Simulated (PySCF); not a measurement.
# C₅H₁₀O₃: a tour of settings, part 2 of 2

PySCF 2.14.0. Atoms count from 0. Earlier steps stand in the parts before.

## Step 5: NMR shieldings: PBE0/6-31G* in tetrahydrofuran

Job settings and geometry (Å):

```
{"job": {"kind": "nmr", "xc": "PBE0", "basis": "6-31G*", "solvent": "tetrahydrofuran", "pop": false}, "charge": 0, "multiplicity": 1}
C     -2.929441    -0.141706    -0.208516
O     -1.632500    -0.696541    -0.183381
C     -0.792850    -0.126776     0.776571
O     -0.420146     1.172352     0.434799
C      0.691643     1.043078    -0.436822
C      1.221042    -0.388941    -0.177249
C      2.664544    -0.444865     0.293095
O      0.359934    -0.867883     0.856473
H     -3.461421    -0.659518    -1.002857
H     -3.437630    -0.302659     0.748689
H     -2.892433     0.931374    -0.418077
H     -1.293094    -0.097665     1.758792
H      1.415228     1.814552    -0.166823
H      0.375782     1.174667    -1.476428
H      1.083629    -1.014470    -1.068790
H      3.324696    -0.120496    -0.506576
H      2.913270    -1.464500     0.572250
H      2.800987     0.196313     1.159870
```

With the program's defaults for keys left out, this is: GIAO PBE0/6-31G* NMR shielding, non-relativistic, IEF-PCM tetrahydrofuran.

Log:

```text
coarse grid: 14888 points
cycle   1  E = -421.6607545862  dE =  1.247e+00  |g| = 8.673e-01  |ddm| = 3.862e+00
cycle   2  E = -421.5673475656  dE =  9.341e-02  |g| = 1.134e+00  |ddm| = 1.400e+00
cycle   3  E = -421.8007133314  dE = -2.334e-01  |g| = 6.280e-02  |ddm| = 8.300e-01
cycle   4  E = -421.8014373991  dE = -7.241e-04  |g| = 2.561e-02  |ddm| = 6.410e-02
cycle   5  E = -421.8015936217  dE = -1.562e-04  |g| = 5.770e-03  |ddm| = 2.511e-02
cycle   6  E = -421.8015998254  dE = -6.204e-06  |g| = 2.196e-03  |ddm| = 5.760e-03
final grid: 143384 points
cycle   7  E = -421.7320231883  dE = -1.819e-05  |g| = 1.434e-02  |ddm| = 2.496e-02
cycle   8  E = -421.7319911900  dE =  3.200e-05  |g| = 1.953e-02  |ddm| = 2.354e-02
cycle   9  E = -421.7320643686  dE = -7.318e-05  |g| = 9.618e-04  |ddm| = 1.356e-02
cycle  10  E = -421.7320645732  dE = -2.045e-07  |g| = 1.700e-04  |ddm| = 9.066e-04
cycle  11  E = -421.7320645776  dE = -4.371e-09  |g| = 8.537e-05  |ddm| = 1.818e-04
cycle  12  E = -421.7320645789  dE = -1.304e-09  |g| = 1.779e-05  |ddm| = 7.611e-05
cycle  13  E = -421.7320645789  dE = -6.139e-11  |g| = 4.631e-06  |ddm| = 1.720e-05
converged SCF energy = -421.7320645789

GIAO shielding tensors (ppm)
atom      isotropic    diamagn.    paramagn.     s11        s22        s33       span
  0 C      144.969     244.106     -99.137    117.529    124.745    192.634     75.105
  1 O      269.848     396.026    -126.178    206.470    269.762    333.312    126.842
  2 C       82.162     238.490    -156.328     57.523     88.757    100.206     42.682
  3 O      253.054     395.695    -142.640    186.533    233.290    339.341    152.808
  4 C      128.722     245.937    -117.215     97.810    120.911    167.446     69.636
  5 C      125.291     242.259    -116.969     91.243    114.429    170.200     78.958
  6 C      176.091     249.359     -73.268    165.902    167.847    194.524     28.622
  7 O      228.832     395.179    -166.347    162.812    228.259    295.425    132.612
  8 H       28.751      28.484       0.267     24.767     26.536     34.950     10.182
  9 H       29.083      28.075       1.007     25.053     26.748     35.448     10.395
 10 H       28.888      28.611       0.276     24.009     27.724     34.930     10.921
 11 H       26.513      28.971      -2.458     23.304     25.286     30.947      7.644
 12 H       28.715      30.401      -1.686     24.365     28.168     33.613      9.248
 13 H       28.111      30.087      -1.976     24.132     27.021     33.179      9.047
 14 H       27.655      30.431      -2.777     23.595     27.205     32.164      8.568
 15 H       31.247      29.095       2.151     27.244     28.913     37.583     10.339
 16 H       30.881      29.349       1.532     26.458     28.997     37.187     10.729
 17 H       31.306      30.026       1.279     27.299     30.093     36.525      9.226
```

Run time: 14 s. Hardware: 1 thread of AMD EPYC 9R14, shared host; peak memory 0.85 GiB.

Key values: σ C2 82.2, C5 125.3, C4 128.7, C0 145.0, H11 26.51, H14 27.65 ppm.

## Step 6: Shielding tensors: KT2/cc-pVDZ

The job, as its differences from that of step 5:

```diff
@@ -1,2 +1,2 @@
-{"job": {"kind": "nmr", "xc": "PBE0", "basis": "6-31G*", "solvent": "tetrahydrofuran", "pop": false}, "charge": 0, "multiplicity": 1}
+{"job": {"kind": "nmr", "xc": "KT2", "basis": "cc-pVDZ", "pop": true, "grid": 4, "scf": {"guess": "huckel"}}, "charge": 0, "multiplicity": 1}
 C     -2.929441    -0.141706    -0.208516
```

Level: GIAO KT2/cc-pVDZ NMR shielding, non-relativistic, gas phase.

Log:

```text
final grid: 384904 points
cycle   1  E = -414.6703613840  dE =  9.991e+00  |g| = 7.411e+00  |ddm| = 1.663e+01
cycle   2  E = -376.7791381069  dE =  3.789e+01  |g| = 8.640e+00  |ddm| = 4.674e+01
cycle   3  E = -347.9588587833  dE =  2.882e+01  |g| = 1.355e+01  |ddm| = 5.624e+01
cycle   4  E = -388.0463403866  dE = -4.009e+01  |g| = 9.098e+00  |ddm| = 2.577e+01
cycle   5  E = -428.3367203074  dE = -4.029e+01  |g| = 1.432e+00  |ddm| = 2.415e+01
cycle   6  E = -424.3017491194  dE =  4.035e+00  |g| = 3.559e+00  |ddm| = 1.115e+01
cycle   7  E = -428.8376664283  dE = -4.536e+00  |g| = 4.643e-01  |ddm| = 1.060e+01
cycle   8  E = -428.8609614261  dE = -2.329e-02  |g| = 3.419e-01  |ddm| = 1.148e+00
cycle   9  E = -428.8859715672  dE = -2.501e-02  |g| = 6.753e-02  |ddm| = 5.477e-01
cycle  10  E = -428.8866965252  dE = -7.250e-04  |g| = 4.189e-02  |ddm| = 1.218e-01
cycle  11  E = -428.8869816980  dE = -2.852e-04  |g| = 2.748e-02  |ddm| = 9.276e-02
cycle  12  E = -428.8871250063  dE = -1.433e-04  |g| = 6.716e-03  |ddm| = 4.489e-02
cycle  13  E = -428.8871342248  dE = -9.218e-06  |g| = 2.022e-03  |ddm| = 1.208e-02
cycle  14  E = -428.8871350380  dE = -8.132e-07  |g| = 5.818e-04  |ddm| = 3.442e-03
cycle  15  E = -428.8871351168  dE = -7.887e-08  |g| = 1.168e-04  |ddm| = 1.094e-03
cycle  16  E = -428.8871351197  dE = -2.879e-09  |g| = 4.897e-05  |ddm| = 2.667e-04
cycle  17  E = -428.8871351203  dE = -5.384e-10  |g| = 1.667e-05  |ddm| = 1.032e-04
converged SCF energy = -428.8871351203

GIAO shielding tensors (ppm)
atom      isotropic    diamagn.    paramagn.     s11        s22        s33       span
  0 C      145.807     244.025     -98.218    118.180    124.603    194.639     76.459
  1 O      250.202     395.490    -145.289    182.787    253.728    314.091    131.304
  2 C       79.726     250.749    -171.023     52.721     86.520     99.938     47.217
  3 O      234.817     396.356    -161.539    168.747    211.483    324.220    155.473
  4 C      128.249     250.222    -121.973     96.235    120.739    167.773     71.538
  5 C      122.961     249.161    -126.200     88.020    113.144    167.718     79.698
  6 C      176.264     247.070     -70.806    164.083    168.917    195.794     31.711
  7 O      207.052     396.191    -189.139    144.931    205.024    271.200    126.268
  8 H       28.229      28.902      -0.673     24.584     25.967     34.136      9.551
  9 H       28.576      28.562       0.014     24.553     26.239     34.935     10.382
 10 H       28.242      30.440      -2.198     23.506     26.897     34.323     10.817
 11 H       25.795      32.086      -6.291     22.844     24.401     30.141      7.297
 12 H       28.248      32.011      -3.764     24.279     27.426     33.037      8.758
 13 H       27.459      32.794      -5.335     23.550     26.351     32.475      8.924
 14 H       26.999      33.751      -6.752     22.844     26.621     31.532      8.688
 15 H       30.677      28.736       1.941     26.890     28.307     36.833      9.943
 16 H       30.164      28.906       1.258     25.992     28.164     36.335     10.343
 17 H       30.814      30.722       0.092     27.216     29.359     35.867      8.651
```

Wall time 65 s (1 thread of AMD EPYC 9R14, shared host); peak memory 0.74 GiB.

This run: δ C2 118.0, C5 74.8, C4 69.5, C0 52.0, H11 5.86, H14 4.66 ppm.

## Step 7: Side by side: NMR shifts

Isotropic shieldings (ppm) of some atoms, chosen among heavy atoms and hydrogens apart, with basis size and wall time:

```tsv
run	C2	C4	H11	H14	O7	O3	O1	functions	time
CAM-B3LYP/pcSseg-1	60.7	111.9	26.04	27.29	208.2	240.0	253.9	186	29 s
PBE0/6-31G* in tetrahydrofuran	82.2	128.7	26.51	27.65	228.8	253.1	269.8	132	14 s
KT2/cc-pVDZ	79.7	128.2	25.80	27.00	207.1	234.8	250.2	162	65 s
```

## Step 8: Outcome

What follows sums up all 2 parts.

```
                                                                   quantity                                            value
                                13C shifts against TMS (CAM-B3LYP/pcSseg-1)                124.4, 75.7, 73.2, 55.4, 23.0 ppm
1H shifts against TMS (CAM-B3LYP/pcSseg-1, means over atoms taken as alike)           5.74, 4.49, 4.17, 3.54, 3.48, 1.29 ppm
                                17O shifts against H2O (CAM-B3LYP/pcSseg-1)                           132.0, 100.2, 86.3 ppm
                              largest coupling of the table (B3LYP/6-31G-J)                         1J(C,H) C2–H11, 205.4 Hz
                                               range of the shielding of O7                               207.1 to 228.8 ppm
                                              property runs in this session  5, of which 1 failed and 0 gave unsound results
```

What this shows: Single values in the summary come from the first run of each kind that ended normally (CAM-B3LYP/pcSseg-1; B3LYP/6-31G-J), which need not be the best level. H11 (hydrogen on an sp3 carbon bearing three oxygens) lies farthest downfield among hydrogen, at 5.74 ppm; its carbon carries O, hence the downfield position. At CAM-B3LYP/pcSseg-1: Shielding is most anisotropic at O3 (span 171 ppm, paramagnetic term -161 ppm). Of the pairs tabulated at B3LYP/6-31G-J, C2–H11 couples most strongly (205.4 Hz; Fermi contact 203.8 Hz). Couplings across rotatable bonds belong to this one conformer; where others are populated, the observed values are averages. In ppm, O7 moves most: its shielding spreads over 21.8 ppm, from 207.1 (KT2/cc-pVDZ) to 228.8 (PBE0/6-31G* in tetrahydrofuran).
